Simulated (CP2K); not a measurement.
# MNDO run of C2H9AlSn (SMILES [CH3][SnH]([CH3])[AlH2])

Aim: the energy change on altering one bond length of C2H9AlSn at MNDO, from 2 runs. 

Program for the calculation: CP2K 2026.2.

4 further runs of the same task are left out: 1 that didn't finish, 3 set aside as unsound or not needed.

## (1) Starting point

C2H9AlSn: 13 atoms, total charge 0, spin state singlet. As SMILES, `[CH3][SnH]([CH3])[AlH2]`. Geometry: a rough force-field guess.

Bond lengths: C1–Sn2 2.081 Å, Sn2–C3 2.114 Å, Sn2–Al4 2.612 Å, C1–H5 1.152 Å, C1–H6 1.131 Å, C1–H7 1.124 Å, Sn2–H8 1.729 Å, C3–H9 1.074 Å, C3–H10 1.134 Å, C3–H11 1.138 Å, Al4–H12 1.594 Å, Al4–H13 1.594 Å. Some angles: C1–Sn2–C3 108.1°, C1–Sn2–Al4 110.1°, C3–Sn2–Al4 107.9°, C1–Sn2–H8 110.3°, C3–Sn2–H8 108.2°, Al4–Sn2–H8 112.0°, Sn2–C1–H5 111.0°, Sn2–C1–H6 113.6°, Sn2–C1–H7 112.4°, Sn2–C3–H9 112.6°.

## (2) Energy and gradient at MNDO

job.inp

```
&force_eval
  method QS
  &dft
    &qs
      method MNDO
      eps_default 1.0E-10
      &se
        &coulomb
          cutoff [angstrom] 50
          rc_range [angstrom] 0
        &end
        &exchange
          cutoff [angstrom] 50
          rc_range [angstrom] 0
        &end
      &end
    &end
    &poisson
      periodic NONE
      poisson_solver ANALYTIC
    &end
    &scf
      scf_guess ATOMIC
      eps_scf 1.0E-06
      max_scf 80
      &diagonalization
        algorithm STANDARD
      &end
      &mixing
        method DIRECT_P_MIXING
        alpha 0.4
      &end
    &end
    &print
      &moments
        periodic F
        reference COM
        max_moment 1
      &end
      &mo ON
        energies T
        occupation_numbers T
        ndigits 6
        &each
          qs_scf 0
        &end
        add_last NUMERIC
      &end
      &hirshfeld OFF
      &end
    &end
  &end
  &subsys
    &cell
      abc 14.6 14.8 15.1
      periodic NONE
    &end
    &coord
      C     -1.113200     1.388300    -0.898500
      Sn    -0.264900    -0.448900    -0.413500
      C      1.838000    -0.237400    -0.467900
      Al    -0.939400    -1.138400     2.013500
      H     -2.263900     1.324300    -0.902200
      H     -0.843000     2.215800    -0.176100
      H     -0.813500     1.740800    -1.923200
      H     -0.718900    -1.645400    -1.575800
      H      2.196300     0.082100    -1.429100
      H      2.342900    -1.207100    -0.166600
      H      2.169400     0.534600     0.300100
      H     -0.636500    -2.624400     2.505400
      H     -0.932900    -0.019100     3.148600
    &end
    &topology
      &center_coordinates
      &end
    &end
  &end
  &print
    &forces ON
    &end
  &end
&end
&global
  project job
  run_type ENERGY_FORCE
  print_level MEDIUM
&end
```

Launch:

```console
$ OMP_NUM_THREADS=1 cp2k.psmp -i job.inp > job.out 2>&1
```

Log:

```text
CP2K| version string:                                       CP2K version 2026.2
[...]
 GLOBAL| Method name                                                        CP2K
[...]
 GLOBAL| Run type                                                   ENERGY_FORCE
[...]
                             - Atoms:                                         13
[...]
                             - Spherical basis functions:                     25
[...]
 Number of electrons:                                                         24
[...]
     1 P_Mix/Diag. 0.40E+00    0.0     0.86189163       -12.9190882810 -1.29E+01
[...]
    16 DIIS/Diag.  0.10E-06    0.0     0.00000034       -19.2793422970 -3.96E-12
  *** SCF run converged in    16 steps ***
  Core-core repulsion energy [eV]:                           1228.76120137804151
  Core Hamiltonian energy [eV]:                              -747.88663966874697
  Two-electron integral energy [eV]:                        -2010.98429090886543
  Electronic energy [eV]:                                   -1753.37878512317980
  Total energy [eV]:                                         -524.61758374513806
  Atomic reference energy [eV]:                               526.69896024423667
  Heat of formation [kcal/mol]:                                47.99768611650316
[...]
 SE_DIPOLE| Moment [Debye]          1.36324101       0.26265778      -0.94930994
 SE_DIPOLE| Derivative [a.u.]       0.00000000       0.00000000       0.00000000
 ENERGY| Total FORCE_EVAL ( QS ) energy [hartree]            -19.279342296982865
 FORCES| Atomic forces [hartree/bohr]
 FORCES|   Atom     x               y               z               |f|
 FORCES|      1 -2.10345402E-02  1.21543068E-02 -7.92144963E-03   2.55524641E-02
 FORCES|      2 -3.75050805E-03 -1.73663655E-02  1.74670211E-03   1.78523928E-02
 FORCES|      3 -5.18735437E-03 -7.68151508E-03  3.83015079E-02   3.94071037E-02
 FORCES|      4  2.79573822E-02 -7.00104552E-03  3.45437319E-02   4.49877680E-02
 FORCES|      5  3.16072933E-02 -1.13366482E-03  1.11986729E-03   3.16474373E-02
 FORCES|      6 -2.10382730E-03 -1.79658628E-02 -1.02066012E-02   2.07695215E-02
 FORCES|      7 -2.47128556E-03 -6.41262767E-03  1.31400543E-02   1.48286909E-02
 FORCES|      8  1.08097554E-02  2.92380110E-02  2.15182700E-02   3.78780681E-02
 FORCES|      9  5.20495656E-03  3.63849062E-03 -1.88157572E-02   1.98585726E-02
 FORCES|     10 -1.13601486E-02  1.63297997E-02 -8.30124953E-03   2.15551868E-02
 FORCES|     11 -9.28330468E-03 -1.40585752E-02 -1.48193725E-02   2.24374037E-02
 FORCES|     12 -1.42275356E-02  4.05157466E-02 -1.63728031E-02   4.59566880E-02
 FORCES|     13 -6.16088314E-03 -3.02566981E-02 -3.39329003E-02   4.58788185E-02
[...]
```

It took 1.1 s on 1 thread of Intel Xeon 6975P-C (Granite Rapids), shared host; peak memory 0.18 GiB.

## (3) The distorted shape, same level

qs.inp

```
&GLOBAL
 PROJECT_NAME qs
 RUN_TYPE ENERGY_FORCE
 PRINT_LEVEL MEDIUM
&END

&FORCE_EVAL
 METHOD QS
 &DFT
  &QS
   METHOD MNDO
   EPS_DEFAULT 1.0E-10
   &SE
    &COULOMB
     CUTOFF [angstrom] 50
     RC_RANGE [angstrom] 0
    &END
    &EXCHANGE
     CUTOFF [angstrom] 50
     RC_RANGE [angstrom] 0
    &END
   &END
  &END
  &POISSON
   PERIODIC NONE
   POISSON_SOLVER ANALYTIC
  &END
  &SCF
   SCF_GUESS ATOMIC
   EPS_SCF 1.0E-06
   MAX_SCF 80
   &DIAGONALIZATION
    ALGORITHM STANDARD
   &END
   &MIXING
    METHOD DIRECT_P_MIXING
    ALPHA 0.4
   &END
  &END
  &PRINT
   &MOMENTS
    PERIODIC F
    REFERENCE COM
    MAX_MOMENT 1
   &END
   &MO ON
    ENERGIES T
    OCCUPATION_NUMBERS T
    NDIGITS 6
    &EACH
     QS_SCF 0
    &END
    ADD_LAST NUMERIC
   &END
   &HIRSHFELD OFF
   &END
  &END
 &END
 &SUBSYS
  &CELL
   ABC 14.6 14.8 15.1
   PERIODIC NONE
  &END
  &COORD
   C     -1.229175     1.118134    -1.167266
   Sn    -0.380875    -0.719066    -0.682266
   C      1.722025    -0.507566    -0.736666
   Al    -1.055375    -1.408566     1.744734
   H     -2.379875     1.054134    -1.170966
   H     -0.958975     1.945634    -0.444866
   H     -0.929475     1.470634    -2.191966
   H     -0.834875    -1.915566    -1.844566
   H      2.080325    -0.188066    -1.697866
   H      2.226925    -1.477266    -0.435366
   H      2.169400     0.534600     0.300100
   H     -0.752475    -2.894566     2.236634
   H     -1.048875    -0.289266     2.879834
  &END
  &TOPOLOGY
   &CENTER_COORDINATES
   &END
  &END
 &END
 &PRINT
  &FORCES ON
  &END
 &END
&END
```

Launch:

```console
$ OMP_NUM_THREADS=1 cp2k.psmp qs.inp > qs.out
```

Log:

```text
CP2K| version string:                                       CP2K version 2026.2
[...]
 GLOBAL| Method name                                                        CP2K
[...]
 GLOBAL| Run type                                                   ENERGY_FORCE
[...]
                             - Atoms:                                         13
[...]
                             - Spherical basis functions:                     25
[...]
 Number of electrons:                                                         24
[...]
     1 P_Mix/Diag. 0.40E+00    0.0     0.86168381       -13.0286107003 -1.30E+01
[...]
    16 DIIS/Diag.  0.10E-06    0.0     0.00000047       -19.2091144480 -5.90E-12
  *** SCF run converged in    16 steps ***
  Core-core repulsion energy [eV]:                           1215.66281135521808
  Core Hamiltonian energy [eV]:                              -743.68937822867599
  Two-electron integral energy [eV]:                        -1989.36003983048954
  Electronic energy [eV]:                                   -1738.36939814392076
  Total energy [eV]:                                         -522.70658678870257
  Atomic reference energy [eV]:                               526.69896024423667
  Heat of formation [kcal/mol]:                                92.06632632854722
[...]
 SE_DIPOLE| Moment [Debye]          1.54812167       0.53649588      -0.72781495
 SE_DIPOLE| Derivative [a.u.]       0.00000000       0.00000000       0.00000000
 ENERGY| Total FORCE_EVAL ( QS ) energy [hartree]            -19.209114447987488
 FORCES| Atomic forces [hartree/bohr]
 FORCES|   Atom     x               y               z               |f|
 FORCES|      1 -2.09312499E-02  1.22604696E-02 -7.99143573E-03   2.55401523E-02
 FORCES|      2  7.88125219E-04 -1.37361032E-02  4.97503292E-03   1.46305375E-02
 FORCES|      3  1.29291030E-02  4.22093021E-02  8.85587357E-02   9.89516880E-02
 FORCES|      4  2.81763681E-02 -6.91706636E-03  3.49958388E-02   4.54583575E-02
 FORCES|      5  3.16092393E-02 -1.19563288E-03  1.11990992E-03   3.16516626E-02
 FORCES|      6 -2.07630544E-03 -1.80582285E-02 -1.02232313E-02   2.08548584E-02
 FORCES|      7 -2.47589453E-03 -6.41077668E-03  1.31361528E-02   1.48252023E-02
 FORCES|      8  1.14873394E-02  2.90800037E-02  2.10586546E-02   3.76971154E-02
 FORCES|      9  7.16818401E-03  9.80760137E-03 -8.00283632E-03   1.45470717E-02
 FORCES|     10 -1.02045881E-02  2.65374559E-02 -2.82035637E-03   2.85713947E-02
 FORCES|     11 -3.59635936E-02 -8.38052037E-02 -8.42526163E-02   1.24157946E-01
 FORCES|     12 -1.42433922E-02  4.04827667E-02 -1.65196634E-02   4.59850834E-02
 FORCES|     13 -6.26333526E-03 -3.02545879E-02 -3.40341854E-02   4.59662402E-02
[...]
```

Wall time 1.1 s (1 thread of Intel Xeon 6975P-C (Granite Rapids), shared host); peak memory 0.18 GiB.

## (4) Outcome

At MNDO:

```
                                                          quantity          value
                                         first shape: total energy   -19.27934 Eh
                                        first shape: dipole moment         1.68 D
                                          first shape: HOMO energy       -9.50 eV
            first shape: heat of formation at this unrelaxed shape  48.0 kcal/mol
                             first shape: largest force on an atom     2.363 eV/Å
                                     distorted shape: total energy   -19.20911 Eh
                                    distorted shape: dipole moment         1.79 D
                                      distorted shape: HOMO energy       -9.54 eV
        distorted shape: heat of formation at this unrelaxed shape  92.1 kcal/mol
                         distorted shape: largest force on an atom     6.384 eV/Å
energy change with the C3–H11 bond stretched from 1.138 to 1.537 Å       1.911 eV
```

**Reading.** With the C3–H11 bond stretched from 1.138 to 1.537 Å the energy rises by 1.91 eV (44 kcal/mol). The first shape isn't relaxed at this level, so the change isn't measured from a minimum. The largest force (first shape) is 2.36 eV/Å: the shape isn't a stationary point for this species at this level.
